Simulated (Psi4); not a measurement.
# WO3 (SMILES [O]=[W](=[O])=[O]): CAM-B3LYP/def2-SVPD (core potential), part 2 of 2

Psi4 1.11.

## 3. The distorted shape

The input, job.dat:

```
memory 1.6 GB

molecule {
  0 1
  W     -0.257925     0.006199     0.301661
  O      1.701700    -0.028520    -0.070750
  O     -1.081035     1.490979    -0.053089
  O     -1.129645    -1.455061    -0.032089
  symmetry c1
  no_reorient
  no_com
}

set basis def2-SVPD
set reference rks
set puream true
set e_convergence 1e-09
set d_convergence 1e-08
set scf_type pk
set dft_radial_points 99
set dft_spherical_points 590

E, wfn = gradient('cam-b3lyp', return_wfn=True)
oeprop(wfn, 'WIBERG_LOWDIN_INDICES', 'LOWDIN_CHARGES', 'MULLIKEN_CHARGES')
```

On the command line:

```bash
$ psi4 job.dat job.out -n 1
```

job.out:

```text
Psi4 1.11 release

gradient() will perform analytic gradient computation.

   => Loading Basis Set <=

    Name: DEF2-SVPD
    Role: ORBITAL
    Keyword: BASIS

    !!!  WARNING: ECP capability is in beta. Please check occupations closely.  !!!

         ---------------------------------------------------------
                                   SCF
                              RKS Reference
                        1 Threads,   1525 MiB Core
         ---------------------------------------------------------

  ==> Geometry <==

    Molecular point group: c1
    Full point group: C1

    Geometry (in Angstrom), charge = 0, multiplicity = 1:

       Center              X                  Y                   Z               Mass
    ------------   -----------------  -----------------  -----------------  -----------------
         W           -0.257925000000     0.006199000000     0.301661000000   183.950930920000
         O            1.701700000000    -0.028520000000    -0.070750000000    15.994914619570
         O           -1.081035000000     1.490979000000    -0.053089000000    15.994914619570
         O           -1.129645000000    -1.455061000000    -0.032089000000    15.994914619570

  Running in c1 symmetry.

  Rotational constants: A =      0.20139  B =      0.14717  C =      0.09933 [cm^-1]
  Rotational constants: A =   6037.41985  B =   4411.95979  C =   2977.95241 [MHz]
  Nuclear repulsion =  130.919463281810721

  Charge       = 0
  Multiplicity = 1
  Electrons    = 38
  Nalpha       = 19
  Nbeta        = 19

  ==> Algorithm <==

  SCF Algorithm Type is PK.
  DIIS enabled.
  MOM disabled.
  Fractional occupation disabled.
  Guess Type is SAD.
  Energy threshold   = 1.00e-09
  Density threshold  = 1.00e-08
  Integral threshold = 1.00e-12

  ==> Primary Basis <==

  Basis Set: DEF2-SVPD
    Blend: DEF2-SVPD
    Number of shells: 40
    Number of basis functions: 104
    Number of Cartesian functions: 115
    Spherical Harmonics?: true
    Max angular momentum: 3

  Core potential: DEF2-SVPD
    Number of shells: 4
    Number of ECP primitives: 10
    Number of ECP core electrons: 60
    Max angular momentum: 3

  ==> DFT Potential <==

   => LibXC <=

    Version 7.1.2

   => Composite Functional: CAM-B3LYP <=

    CAM-B3LYP Hyb-GGA Exchange-Correlation Functional

    Deriv               =              1
    GGA                 =           TRUE
    Meta                =          FALSE

    Exchange Hybrid     =           TRUE
    MP2 Hybrid          =          FALSE

   => Exchange Functionals <=

    0.3500         Becke 88 [omega = 0.3300]
    0.4600   Short-range recipe for B88 functional - erf [omega = 0.3300]

   => Exact (HF) Exchange <=

    0.4600            HF,LR [omega = 0.3300]
    0.1900               HF

   => Correlation Functionals <=

    0.1900   Vosko, Wilk & Nusair (VWN5)
    0.8100   Lee, Yang & Parr

   => LibXC Density Thresholds  <==

    XC_HYB_GGA_XC_CAM_B3LYP:  1.00E-14

   => Molecular Quadrature <=

    Radial Scheme          =       TREUTLER
    Pruning Scheme         =           NONE
    Nuclear Scheme         =       TREUTLER

    Blocking Scheme        =         OCTREE
    BS radius alpha        =              1
    Pruning alpha          =              1
    Radial Points          =             99
    Spherical Points       =            590
    Total Points           =         226449
    Total Blocks           =           1739
    Max Points             =            256
    Max Functions          =            102
    Weights Tolerance      =       1.00E-15

  ==> Integral Setup <==

  Using in-core PK algorithm.
   Calculation information:
      Number of atoms:                   4
      Number of AO shells:              40
      Number of primitives:             65
      Number of atomic orbitals:       115
      Number of basis functions:       104

      Integral cutoff                 1.00e-12
      Number of threads:                 1

  Performing in-core PK
  Using 44725590 doubles for integral storage.
  We computed 315531 shell quartets total.
  Whereas there are 336610 unique shell quartets.

  Computing range-separated integrals for PK
  We computed 315531 wK shell quartets total.
  Whereas there are 336610 wK unique shell quartets.

  ==> DiskJK: Disk-Based J/K Matrices <==

    J tasked:                  Yes
    K tasked:                  Yes
    wK tasked:                 Yes
    Omega:               3.300E-01
    Memory [MiB]:              892
    Schwarz Cutoff:          1E-12

  Cached 33.4% of DFT collocation blocks in 0.187 [GiB].

  Minimum eigenvalue in the overlap matrix is 1.8507487105E-03.
  Reciprocal condition number of the overlap matrix is 2.9885242095E-04.
    Using symmetric orthogonalization.

  ==> Pre-Iterations <==

  SCF Guess: Superposition of Atomic Densities via on-the-fly atomic UHF (no occupation information).

   -------------------------
    Irrep   Nso     Nmo
   -------------------------
     A        104     104
   -------------------------
    Total     104     104
   -------------------------

  ==> Iterations <==

                        Total Energy        Delta E     RMS |[F,P]|

   @RKS iter SAD:  -290.90372426279055   -2.90904e+02   0.00000e+00
   @RKS iter   1:  -291.07918310953374   -1.75459e-01   1.66202e-02 ADIIS/DIIS
   @RKS iter   2:  -280.24164319758347    1.08375e+01   4.36483e-02 ADIIS/DIIS
   @RKS iter   3:  -292.15558890547749   -1.19139e+01   8.75257e-03 ADIIS/DIIS
   @RKS iter   4:  -291.58675693289638    5.68832e-01   1.40278e-02 ADIIS/DIIS
   @RKS iter   5:  -292.46450056584945   -8.77744e-01   1.83470e-03 ADIIS/DIIS
   @RKS iter   6:  -292.47678638516493   -1.22858e-02   8.55350e-04 ADIIS/DIIS
   @RKS iter   7:  -292.47880345456866   -2.01707e-03   5.44139e-04 ADIIS/DIIS
   @RKS iter   8:  -292.48000312651629   -1.19967e-03   1.90883e-04 ADIIS/DIIS
   @RKS iter   9:  -292.48018886821302   -1.85742e-04   2.41506e-05 DIIS
   @RKS iter  10:  -292.48019691915954   -8.05095e-06   8.20307e-06 DIIS
   @RKS iter  11:  -292.48019860297671   -1.68382e-06   3.63997e-06 DIIS
   @RKS iter  12:  -292.48019964616964   -1.04319e-06   2.87797e-06 DIIS
   @RKS iter  13:  -292.48019986204730   -2.15878e-07   8.25162e-07 DIIS
   @RKS iter  14:  -292.48019993725120   -7.52039e-08   4.30350e-07 DIIS
   @RKS iter  15:  -292.48019994879604   -1.15448e-08   1.30049e-07 DIIS
   @RKS iter  16:  -292.48019995035617   -1.56012e-09   7.55166e-08 DIIS
   @RKS iter  17:  -292.48019995084593   -4.89763e-10   3.79071e-08 DIIS
   @RKS iter  18:  -292.48019995095592   -1.09992e-10   2.71220e-08 DIIS
   @RKS iter  19:  -292.48019995098520   -2.92744e-11   2.22295e-08 DIIS
   @RKS iter  20:  -292.48019995100674   -2.15437e-11   8.16062e-09 DIIS
  Energy and wave function converged.

  ==> Post-Iterations <==

   Electrons on quadrature grid:
      Ntotal   =   38.0000005918 ; deviation = 5.918e-07

    Orbital Energies [Eh]
    ---------------------

    Doubly Occupied:

       1A    -19.274641     2A    -19.274579     3A    -19.242449
       4A     -3.212828     5A     -1.862075     6A     -1.856945
       7A     -1.842589     8A     -1.041872     9A     -1.014725
      10A     -0.960784    11A     -0.532344    12A     -0.521002
      13A     -0.507286    14A     -0.485623    15A     -0.477409
      16A     -0.420456    17A     -0.409035    18A     -0.385559
      19A     -0.374010

    Virtual:

      20A     -0.187204    21A     -0.097328    22A     -0.073098
      23A     -0.002974    24A      0.023950    25A      0.024705
      26A      0.040432    27A      0.051053    28A      0.056165
      29A      0.133460    30A      0.147211    31A      0.148944
      32A      0.159285    33A      0.164916    34A      0.175673
      35A      0.181190    36A      0.228803    37A      0.230222
      38A      0.236780    39A      0.244267    40A      0.261575
      41A      0.268575    42A      0.308409    43A      0.317565
      44A      0.323733    45A      0.391817    46A      0.396399
      47A      0.401219    48A      0.431935    49A      0.439767
      50A      0.509095    51A      0.536260    52A      0.544525
      53A      0.549047    54A      0.612921    55A      0.615656
      56A      0.662979    57A      0.668038    58A      0.673923
      59A      0.678855    60A      0.679095    61A      0.697853
      62A      0.731390    63A      0.782032    64A      0.797226
      65A      1.048559    66A      1.061046    67A      1.063952
      68A      1.090888    69A      1.136394    70A      1.153697
      71A      1.160886    72A      1.273793    73A      1.330330
      74A      1.334872    75A      1.370835    76A      1.376679
      77A      1.422861    78A      1.438460    79A      1.443701
      80A      1.444352    81A      1.450628    82A      1.532018
      83A      1.583410    84A      1.615424    85A      1.904806
      86A      1.914710    87A      2.007838    88A      2.847869
      89A      2.848221    90A      2.850431    91A      2.861007
      92A      2.878492    93A      2.905176    94A      2.905237
      95A      2.920123    96A      2.929068    97A      2.970601
      98A      2.975843    99A      3.096735   100A      3.147740
     101A      3.283391   102A      3.347478   103A     67.896847
     104A    574.597483

    Final Occupation by Irrep:
              A
    DOCC [    19 ]
    NA   [    19 ]
    NB   [    19 ]

  @RKS Final Energy:  -292.48019995100674

   => Energetics <=

    Nuclear Repulsion Energy =            130.9194632818107209
    One-Electron Energy =                -683.0747763771198606
    Two-Electron Energy =                 283.7188430653400246
    DFT Exchange-Correlation Energy =     -24.0437299210376594
    Empirical Dispersion Energy =           0.0000000000000000
    VV10 Nonlocal Energy =                  0.0000000000000000
    Total Energy =                       -292.4801999510067390

Computation Completed

Properties will be evaluated at   0.000000,   0.000000,   0.000000 [a0]

Properties computed using the SCF density matrix

 Multipole Moments:

 ------------------------------------------------------------------------------------
     Multipole            Electronic (a.u.)      Nuclear  (a.u.)        Total (a.u.)
 ------------------------------------------------------------------------------------

 L = 1.  Multiply by 2.5417464519 to convert [e a0] to [Debye]
 Dipole X            :         13.9160942          -14.5183690           -0.6022747
 Dipole Y            :         -0.2563250            0.2758433            0.0195183
 Dipole Z            :         -4.1091910            5.6235037            1.5143127
 Magnitude           :                                                    1.6298033

 ------------------------------------------------------------------------------------

	total time  =         21 seconds =       0.35 minutes

         ------------------------------------------------------------
                                   SCF GRAD
         ------------------------------------------------------------

  ==> Geometry <==

    Molecular point group: c1
    Full point group: C1

    Geometry (in Angstrom), charge = 0, multiplicity = 1:

       Center              X                  Y                   Z               Mass
    ------------   -----------------  -----------------  -----------------  -----------------
         W           -0.257925000000     0.006199000000     0.301661000000   183.950930920000
         O            1.701700000000    -0.028520000000    -0.070750000000    15.994914619570
         O           -1.081035000000     1.490979000000    -0.053089000000    15.994914619570
         O           -1.129645000000    -1.455061000000    -0.032089000000    15.994914619570

  Nuclear repulsion =  130.919463281810721

  ==> Basis Set <==

  Basis Set: DEF2-SVPD
    Blend: DEF2-SVPD
    Number of shells: 40
    Number of basis functions: 104
    Number of Cartesian functions: 115
    Spherical Harmonics?: true
    Max angular momentum: 3

  Core potential: DEF2-SVPD
    Number of shells: 4
    Number of ECP primitives: 10
    Number of ECP core electrons: 60
    Max angular momentum: 3

  ==> DirectJKGrad: Integral-Direct SCF Gradients <==

    Gradient:                    1
    J tasked:                  Yes
    K tasked:                  Yes
    wK tasked:                 Yes
    Omega:               3.300E-01
    Integrals threads:           1
    Schwarz Cutoff:          1E-12

  ==> DFT Potential <==

   => LibXC <=

    Version 7.1.2

   => Composite Functional: CAM-B3LYP <=

    CAM-B3LYP Hyb-GGA Exchange-Correlation Functional

    Deriv               =              1
    GGA                 =           TRUE
    Meta                =          FALSE

    Exchange Hybrid     =           TRUE
    MP2 Hybrid          =          FALSE

   => Exchange Functionals <=

    0.3500         Becke 88 [omega = 0.3300]
    0.4600   Short-range recipe for B88 functional - erf [omega = 0.3300]

   => Exact (HF) Exchange <=

    0.4600            HF,LR [omega = 0.3300]
    0.1900               HF

   => Correlation Functionals <=

    0.1900   Vosko, Wilk & Nusair (VWN5)
    0.8100   Lee, Yang & Parr

   => LibXC Density Thresholds  <==

    XC_HYB_GGA_XC_CAM_B3LYP:  1.00E-14

   => Molecular Quadrature <=

    Radial Scheme          =       TREUTLER
    Pruning Scheme         =           NONE
    Nuclear Scheme         =       TREUTLER

    Blocking Scheme        =         OCTREE
    BS radius alpha        =              1
    Pruning alpha          =              1
    Radial Points          =             99
    Spherical Points       =            590
    Total Points           =         226449
    Total Blocks           =           1739
    Max Points             =            256
    Max Functions          =            102
    Weights Tolerance      =       1.00E-15

  -Total Gradient:
     Atom            X                  Y                   Z
    ------   -----------------  -----------------  -----------------
       1       -0.122881448516     0.001735415558     0.008558806716
       2        0.138037870239    -0.002372805398    -0.019036876179
       3       -0.007246963033     0.024455201171     0.005061684697
       4       -0.007894826063    -0.023817570723     0.005487222465

	total time  =         12 seconds =       0.20 minutes

Properties will be evaluated at   0.000000,   0.000000,   0.000000 [a0]
OEProp: No title given, name of density matrix used for the following properties is 'SCF density'
  Mulliken Charges: (a.u.)
   Center  Symbol    Alpha    Beta     Spin     Total
       1     W     6.07306  6.07306  0.00000  1.85389
       2     O     4.36372  4.36372  0.00000 -0.72743
       3     O     4.28172  4.28172  0.00000 -0.56344
       4     O     4.28151  4.28151  0.00000 -0.56302

   Total alpha = 19.00000, Total beta = 19.00000, Total charge = -0.00000

  Lowdin Charges: (a.u.)
   Center  Symbol    Alpha    Beta     Spin     Total
       1     W     6.28180  6.28180  0.00000  1.43640
       2     O     4.28481  4.28481  0.00000 -0.56962
       3     O     4.21675  4.21675  0.00000 -0.43351
       4     O     4.21663  4.21663  0.00000 -0.43326

  Total alpha = 19.00000, Total beta = 19.00000, Total charge = -0.00000

  Wiberg Bond Indices using Orthogonal Lowdin Orbitals:

  Irrep: 1 Size: 4 x 4

                 1                   2                   3                   4

    1     0.00000000000000     2.27915572714063     2.80137890805223     2.80228890945476
    2     2.27915572714063     0.00000000000000     0.19718908824194     0.19717194343429
    3     2.80137890805223     0.19718908824194     0.00000000000000     0.22374848393515
    4     2.80228890945476     0.19717194343429     0.22374848393515     0.00000000000000

  Atomic Valences:

 #  #
 Irrep: 1
      1:    7.882823544647625
      2:    2.673516758816860
      3:    3.222316480229320
      4:    3.223209336824201

    Psi4 run time: 0:00:32.79
```

Run time: 34 s. Hardware: 1 thread of Intel Xeon Platinum 8488C (Sapphire Rapids), shared host; peak memory 0.74 GiB.

## 4. Summary of results

What follows sums up all 2 parts.

Level: CAM-B3LYP/def2-SVPD (core potential).

| quantity | value |
| --- | --- |
| first shape: total energy | -292.52427 Eh |
| first shape: dipole moment | 3.78 D |
| first shape: HOMO energy | -10.89 eV |
| first shape: LUMO energy | -4.81 eV |
| first shape: HOMO–LUMO gap | 6.08 eV |
| first shape: largest force on an atom | 1.576 eV/Å |
| distorted shape: total energy | -292.48020 Eh |
| distorted shape: dipole moment | 4.14 D |
| distorted shape: HOMO energy | -10.18 eV |
| distorted shape: LUMO energy | -5.09 eV |
| distorted shape: HOMO–LUMO gap | 5.08 eV |
| distorted shape: largest force on an atom | 7.166 eV/Å |
| energy change with the W1–O2 bond stretched from 1.735 to 1.995 Å | 1.199 eV |

With the W1–O2 bond stretched from 1.735 to 1.995 Å the energy rises by 1.20 eV (116 kJ/mol). The first shape isn't relaxed at this level, so the change isn't measured from a minimum. The largest force (first shape) is 1.58 eV/Å: the shape isn't a stationary point for this species at this level. Mulliken charges (distorted shape) run from -0.73 on O2 to +1.85 on W1; in a basis this large or diffuse they mean little.
